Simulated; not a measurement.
Consider vertical energies of changing the electron count of C₂H₆BFS, SMILES CB(S)CF (unnamed code through its Python package).

`c2h6bfs.py`:
```python
# -*- coding: utf-8 -*-
"""Vertical ionisation energy of C2H6BFS."""

import dft


def single_point(molecule, charge=0, unpaired=0):
    calc = molecule.calculation().basis(gaussian="def2-TZVP").functional("cam_b3lyp")
    if charge:
        calc = calc.charge(charge)
    if unpaired:
        calc = calc.spin("collinear", total=unpaired)
    return calc.run(threads=1).report["free_energy_ev"]

geometry_ang = [
    ("C", [-1.0545, 0.8276, -0.3796]),
    ("B", [0.1085, -0.1527, -0.3299]),
    ("S", [1.2042, -0.3654, -1.8391]),
    ("C", [0.4491, -0.9845, 0.9874]),
    ("F", [0.6325, -0.1475, 2.0284]),
    ("H", [-0.9783, 1.6613, 0.3933]),
    ("H", [-1.1081, 1.3674, -1.3812]),
    ("H", [-2.0159, 0.3442, -0.2304]),
    ("H", [2.1088, 0.6649, -1.3392]),
    ("H", [1.2494, -1.6641, 0.8681]),
    ("H", [-0.5303, -1.6083, 1.2428]),
]
system = dft.Crystal.molecule()
for symbol, xyz in geometry_ang:
    system = system.atom(symbol, xyz)

# delta-SCF style differences, no relaxation
parent = single_point(system, 0, 0)
cation = single_point(system, 1, 1)
print(f"E(N)   = {parent:.5f} eV")
print(f"E(N-1) = {cation:.5f} eV  (1 unpaired)")
print(f"vertical ionisation energy {cation - parent:.3f} eV")
```

What does it cost to change the electron count at this fixed geometry?

At this unrelaxed geometry removing an electron costs 9.28 eV.

The output:

```console
$ python c2h6bfs.py
E(N)   = -16400.61308 eV
E(N-1) = -16391.32824 eV  (1 unpaired)
vertical ionisation energy 9.285 eV
```

Notes:
- Total energies depend on the basis set; only differences at equal settings carry meaning.
- The geometry is a force-field or estimated start, not a minimum of this method, and the basis set is short of its limit. All parts are taken at fixed geometry, without zero-point energy. At an unrelaxed start these energies can be a whole eV from those at the minimum, and a small affinity can change sign.
- Run time: 49 s on 1 thread of Arm Neoverse N1 (shared host), peak memory 0.69 GiB.
